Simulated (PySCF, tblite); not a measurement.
**C6H9BrSi: geometry, infrared bands and NMR shifts**

Wanted: the infrared bands and NMR shifts of C6H9BrSi (`Br[SiH2]C#CC1CCC1`), by calculation.

The runs use tblite 0.8.0 and PySCF 2.14.0, with density-fitted response routines of our own; the level of theory stands in each step. All values are computed, except where a source is named. Atoms are numbered from 0 throughout.

## 1. The starting structure

17 atoms, charge 0, multiplicity 1; geometry from: force field or distance geometry start.

Bonds of the start (Å): Br0–Si1 2.23, Si1–C2 1.85, C2–C3 1.21, C3–C4 1.44, C4–C5 1.56, C5–C6 1.54, C6–C7 1.55, C7–C4 1.54, Si1–H8 1.49, Si1–H9 1.47, C4–H10 1.10, C5–H11 1.09, C5–H12 1.10, C6–H13 1.09, C6–H14 1.10, C7–H15 1.10, C7–H16 1.10.

## 2. Optimising the geometry with GFN2-xTB

Job settings and geometry (Å):

```
{"job": {"kind": "relax", "xc": "GFN2-xTB", "basis": "xTB"}, "charge": 0, "multiplicity": 1}
Br     4.027700    -1.536700     1.779300
Si     3.714900     0.263000     0.503100
C      1.916100     0.379000     0.082600
C      0.738400     0.461600    -0.203000
C     -0.668500     0.533600    -0.513200
C     -1.316500    -0.767200    -1.068500
C     -2.573200    -0.389600    -0.265700
C     -1.641300     0.413800     0.679600
H      4.172600     1.454500     1.267400
H      4.545100     0.121600    -0.707500
H     -0.902600     1.402500    -1.153800
H     -1.447300    -0.816000    -2.148700
H     -0.843100    -1.694800    -0.716900
H     -3.106500    -1.227100     0.194600
H     -3.287600     0.237600    -0.816800
H     -2.064100     1.350000     1.063500
H     -1.271100    -0.173500     1.526700
```

Command:

```sh
$ OMP_NUM_THREADS=1 python probes_run.py task.json out
```

The driver reads the jobs from task.json and runs them one after another.

Log:

```text
step      E/eV     max force
  0    -631.85380    1.094
  1    -631.90202    1.144
  2    -631.91995    1.834
  3    -631.95280    0.280
  4    -631.95864    0.219
  5    -631.96384    0.151
  6    -631.96638    0.142
  7    -631.96976    0.154
  8    -631.97256    0.135
  9    -631.97470    0.096
 10    -631.97577    0.082
 11    -631.97651    0.071
 12    -631.97734    0.102
 13    -631.97843    0.109
 14    -631.97971    0.104
 15    -631.98100    0.087
 16    -631.98208    0.076
 17    -631.98298    0.062
 18    -631.98384    0.064
 19    -631.98491    0.076
 20    -631.98642    0.090
 21    -631.98827    0.096
 22    -631.98999    0.104
 23    -631.99125    0.085
 24    -631.99228    0.067
 25    -631.99338    0.073
 26    -631.99444    0.078
 27    -631.99527    0.083
 28    -631.99590    0.062
 29    -631.99651    0.054
 30    -631.99715    0.077
 31    -631.99770    0.074
 32    -631.99818    0.051
 33    -631.99874    0.077
 34    -631.99952    0.090
 35    -632.00050    0.077
 36    -632.00135    0.065
 37    -632.00179    0.043
 38    -632.00210    0.040
 39    -632.00250    0.044
 40    -632.00296    0.060
 41    -632.00346    0.066
 42    -632.00391    0.072
 43    -632.00443    0.056
 44    -632.00490    0.043
 45    -632.00511    0.041
 46    -632.00521    0.039
 47    -632.00534    0.038
 48    -632.00550    0.042
 49    -632.00574    0.046
 50    -632.00599    0.038
 51    -632.00623    0.039
 52    -632.00650    0.046
 53    -632.00683    0.050
 54    -632.00720    0.050
 55    -632.00749    0.041
 56    -632.00770    0.040
 57    -632.00794    0.037
 58    -632.00829    0.050
 59    -632.00872    0.064
 60    -632.00910    0.073
 61    -632.00941    0.074
 62    -632.00972    0.070
 63    -632.01004    0.074
 64    -632.01045    0.060
 65    -632.01079    0.025
 66    -632.01088    0.019
 67    -632.01092    0.015
 68    -632.01098    0.015
 69    -632.01101    0.009
```

Along the way: (not every step is listed)

```tsv
step	energy from step 0 (eV)	largest force (eV/Å)
0	0.0000	1.0943
1	-0.0482	1.1438
2	-0.0661	1.8340
3	-0.0990	0.2803
4	-0.1048	0.2187
5	-0.1100	0.1508
6	-0.1126	0.1423
7	-0.1160	0.1537
8	-0.1188	0.1348
13	-0.1246	0.1090
18	-0.1300	0.0635
23	-0.1375	0.0854
28	-0.1421	0.0622
33	-0.1449	0.0768
38	-0.1483	0.0404
43	-0.1506	0.0560
48	-0.1517	0.0424
53	-0.1530	0.0498
58	-0.1545	0.0496
63	-0.1562	0.0741
64	-0.1567	0.0600
65	-0.1570	0.0254
66	-0.1571	0.0185
67	-0.1571	0.0152
68	-0.1572	0.0147
69	-0.1572	0.0089
```

Distances of close pairs at the start and the end, largest changes first:

```tsv
bond	before (Å)	after (Å)	change (Å)
Si1–H8	1.488	1.456	-0.032
Si1–H9	1.475	1.456	-0.019
Si1–C2	1.851	1.833	-0.018
C6–C7	1.552	1.535	-0.016
C4–H10	1.105	1.093	-0.012
C5–H12	1.099	1.088	-0.011
C6–H14	1.099	1.088	-0.011
C4–C5	1.556	1.547	-0.009
```

The next job starts from the end point, and lists it.

## 3. Harmonic vibrations with GFN2-xTB

Job settings and geometry (Å):

```
{"job": {"kind": "ir", "xc": "GFN2-xTB", "basis": "xTB"}, "charge": 0, "multiplicity": 1}
Br     3.726851    -1.623604     1.780198
Si     3.644049     0.222922     0.520798
C      1.887386     0.434306     0.040478
C      0.721212     0.537887    -0.253388
C     -0.676489     0.618375    -0.576042
C     -1.311592    -0.667998    -1.154197
C     -2.436722    -0.565132    -0.114825
C     -1.652443     0.530552     0.620694
H      4.111315     1.298491     1.383076
H      4.495862    -0.054789    -0.626283
H     -0.860672     1.493772    -1.203797
H     -1.611103    -0.611649    -2.198459
H     -0.679114    -1.541802    -1.011106
H     -2.630378    -1.468200     0.458817
H     -3.373745    -0.207230    -0.536226
H     -2.196261     1.444789     0.848072
H     -1.165154     0.171340     1.524908
```

Log:

```text
mode    cm-1     km/mol
  1     -10.5      2.22
  2      31.9      2.01
  3      69.8      1.54
  4      85.4      3.05
  5     165.3      7.55
  6     194.1      1.79
  7     244.0      7.72
  8     386.8     20.81
  9     424.0     12.89
 10     465.9      4.72
 11     482.9    113.78
 12     570.4     23.69
 13     581.3      0.82
 14     700.8    161.05
 15     726.5    426.25
 16     766.9    294.99
 17     810.6     17.63
 18     817.6      0.38
 19     935.4     11.75
 20     985.3      0.45
 21    1039.4      0.04
 22    1045.4      0.54
 23    1058.4      0.01
 24    1098.5      6.22
 25    1152.0      1.99
 26    1184.0      0.00
 27    1190.0      0.42
 28    1200.7      0.05
 29    1245.1      0.00
 30    1247.9      2.26
 31    1259.9      0.37
 32    1309.5      1.20
 33    1469.5      0.05
 34    1469.7      0.25
 35    1491.1      0.09
 36    2306.1    328.31
 37    2319.1    323.18
 38    2334.6    163.37
 39    2943.6     23.53
 40    3002.7      3.09
 41    3011.1     20.50
 42    3018.9      7.93
 43    3022.4     53.60
 44    3025.1     79.97
 45    3029.1     70.04
```

Which atoms move in the most intense modes:

```tsv
cm⁻¹	km/mol	atoms
483	113.8	H8 35 %, H9 35 %, Si1 16 %
701	161.1	H9 20 %, H8 20 %
726	426.2	H8 27 %, H9 27 %, Si1 15 %
767	295.0	H8 47 %, H9 47 %
2306	328.3	C3 52 %, C2 46 %
2319	323.2	H8 50 %, H9 46 %
2335	163.4	H9 51 %, H8 47 %
3025	80.0	H14 58 %, H13 19 %
```

## 4. NMR shieldings: PBE0/pcSseg-1

Same as in step 3 but for these lines:

```diff
@@ -1,2 +1,2 @@
-{"job": {"kind": "ir", "xc": "GFN2-xTB", "basis": "xTB"}, "charge": 0, "multiplicity": 1}
+{"job": {"kind": "nmr", "xc": "PBE0", "basis": "pcSseg-1"}, "charge": 0, "multiplicity": 1}
 Br     3.726851    -1.623604     1.780198
```

Level: GIAO PBE0/pcSseg-1 NMR shielding, non-relativistic, gas phase.

Log:

```text
coarse grid: 67072 points
cycle   1  E = -3096.5920945767  dE = -2.327e-01  |g| = 7.868e-01  |ddm| = 4.169e+00
cycle   2  E = -3096.5952213376  dE = -3.127e-03  |g| = 5.191e-01  |ddm| = 1.071e+00
cycle   3  E = -3096.6438305258  dE = -4.861e-02  |g| = 1.487e-01  |ddm| = 7.011e-01
cycle   4  E = -3096.6486045783  dE = -4.774e-03  |g| = 5.682e-02  |ddm| = 1.956e-01
cycle   5  E = -3096.6492245558  dE = -6.200e-04  |g| = 2.394e-02  |ddm| = 5.773e-02
cycle   6  E = -3096.6493655170  dE = -1.410e-04  |g| = 2.812e-03  |ddm| = 2.049e-02
cycle   7  E = -3096.6493670330  dE = -1.516e-06  |g| = 1.015e-03  |ddm| = 3.685e-03
final grid: 140600 points
cycle   8  E = -3096.6494079071  dE =  9.423e-08  |g| = 1.280e-03  |ddm| = 4.613e-03
cycle   9  E = -3096.6494075610  dE =  3.461e-07  |g| = 1.726e-03  |ddm| = 3.443e-03
cycle  10  E = -3096.6494083335  dE = -7.725e-07  |g| = 2.486e-04  |ddm| = 1.927e-03
cycle  11  E = -3096.6494083492  dE = -1.577e-08  |g| = 3.005e-05  |ddm| = 2.111e-04
cycle  12  E = -3096.6494083495  dE = -2.110e-10  |g| = 6.071e-06  |ddm| = 3.829e-05
converged SCF energy = -3096.6494083495

GIAO shielding tensors (ppm)
atom      isotropic    diamagn.    paramagn.     s11        s22        s33       span
  0 Br    2712.184    3126.200    -414.017   2491.528   2753.307   2891.717    400.189
  1 Si     395.859     879.939    -484.081    371.617    385.467    430.492     58.875
  2 C      102.473     260.377    -157.905     21.548     38.144    247.726    226.178
  3 C       60.928     264.670    -203.742    -42.655    -36.573    262.012    304.667
  4 C      162.261     250.532     -88.271    147.229    168.784    170.769     23.540
  5 C      157.575     249.176     -91.600    142.977    148.706    181.043     38.065
  6 C      169.010     252.966     -83.956    157.832    167.209    181.991     24.159
  7 C      157.574     249.018     -91.444    143.018    148.693    181.013     37.994
  8 H       26.304      27.337      -1.033     21.702     24.650     32.559     10.857
  9 H       26.305      27.303      -0.997     21.704     24.653     32.558     10.854
 10 H       28.564      30.127      -1.563     24.064     28.642     32.986      8.922
 11 H       29.324      30.351      -1.027     25.962     26.908     35.102      9.140
 12 H       29.325      31.082      -1.757     26.315     28.903     32.757      6.442
 13 H       29.701      29.998      -0.297     25.878     27.155     36.071     10.194
 14 H       29.679      29.811      -0.132     26.648     26.963     35.427      8.779
 15 H       29.325      30.383      -1.058     25.960     26.912     35.102      9.142
 16 H       29.326      31.099      -1.773     26.313     28.909     32.756      6.443
```

Run time: 45 s. Hardware: 1 thread of Arm Neoverse V1, shared host; peak memory 0.96 GiB.

Shifts follow as δ = σ(reference) − σ, with reference shieldings (ppm) from runs at the same level and on the same kind of geometry: 1H TMS 31.72, 13C TMS 186.9, 29Si TMS 349.2, 79Br HBr 2622. The references are single molecules in the gas phase. Atoms listed in one row are averaged.

```tsv
atoms	environment	σ (ppm)	δ (ppm)	δ scaled to CDCl3
C3	alkyne carbon	60.9	126.0	121.1
C2	alkyne carbon	102.5	84.5	80.5
C5, C7	sp3 CH2 in a ring	157.6	29.4	26.7
C4	propargylic sp3 CH	162.3	24.7	22.2
C6	sp3 CH2 in a ring	169.0	17.9	15.6
H8, H9	hydrogen on a silicon bonded to C, Br	26.30	5.41	–
H10	hydrogen on a propargylic sp3 CH	28.56	3.15	3.08
H11, H15	hydrogen on an sp3 CH2 in a ring	29.32	2.39	2.36
H12, H16	hydrogen on an sp3 CH2 in a ring	29.33	2.39	2.36
H14	hydrogen on an sp3 CH2 in a ring	29.68	2.04	2.03
H13	hydrogen on an sp3 CH2 in a ring	29.70	2.02	2.01
Br0	bromine bonded to Si	2712	-90	–
Si1	silicon bonded to C, Br, 2 H	395.9	-46.7	–
```

The scaled column applies a straight-line fit of computed shieldings to shifts measured in CDCl3, with any fitted terms for Cl, Br or S neighbours (root-mean-square error 0.16 ppm for H, 1.9 ppm for C).

Charges from the same density, by scheme (e):

```tsv
atoms	Mulliken	IAO	Hirshfeld	ESP fit
Br0	-0.38	-0.28	-0.14	-0.16
Si1	0.73	0.76	0.35	0.13
C2	-0.52	-0.40	-0.19	0.04
C3	0.27	0.02	-0.01	-0.48
C4	-0.38	-0.14	-0.01	0.57
C5, C7	-0.13	-0.25	-0.06	-0.32
C6	-0.24	-0.27	-0.07	0.05
```

Mayer bond orders: Br0–Si1 0.91, Si1–C2 1.05, C2–C3 2.42, C3–C4 1.02, C4–C5 0.98, C5–C6 1.05, C6–C7 1.05, C7–C4 0.98.

Ring of atoms C4, C5, C6, C7: NICS(0) 0.7, NICS(1) 0.1, NICS(1)zz 4.4 ppm (means of both faces).

## 5. Results

| quantity | value |
| --- | --- |
| strongest single infrared mode (GFN2-xTB) | 726 cm⁻¹, 426 km/mol |
| zero-point energy (GFN2-xTB) | 79.9 kcal/mol |
| 13C shifts against TMS (PBE0/pcSseg-1, means over atoms taken as alike) | 126.0, 84.5, 29.4, 24.7, 17.9 ppm |
| 1H shifts against TMS (PBE0/pcSseg-1, means over atoms taken as alike) | 5.41, 3.15, 2.39, 2.39, 2.04, 2.02 ppm |
| 79Br shifts against HBr (PBE0/pcSseg-1) | -90 ppm |
| 29Si shifts against TMS (PBE0/pcSseg-1) | -46.7 ppm |

Over 69 steps the energy fell by 0.157 eV; of the close pairs, Si1–H8 changed most, 1.488 to 1.456 Å. The lowest mode is slightly imaginary (10i cm⁻¹), a soft motion within the noise of the Hessian, so the minimum is not strictly shown. The strongest single mode, at 726 cm⁻¹, is spread over many atoms; the largest shares are those of H8, H9. Unscaled tight-binding wavenumbers are off by several per cent, some by more. Its intensities can rank the bands wrongly. At PBE0/pcSseg-1: The widest tensor belongs to Br0: span 400 ppm, with a paramagnetic part of -414 ppm. Spin-orbit coupling is left out, which matters for shieldings and couplings at and beside the heavy atoms.
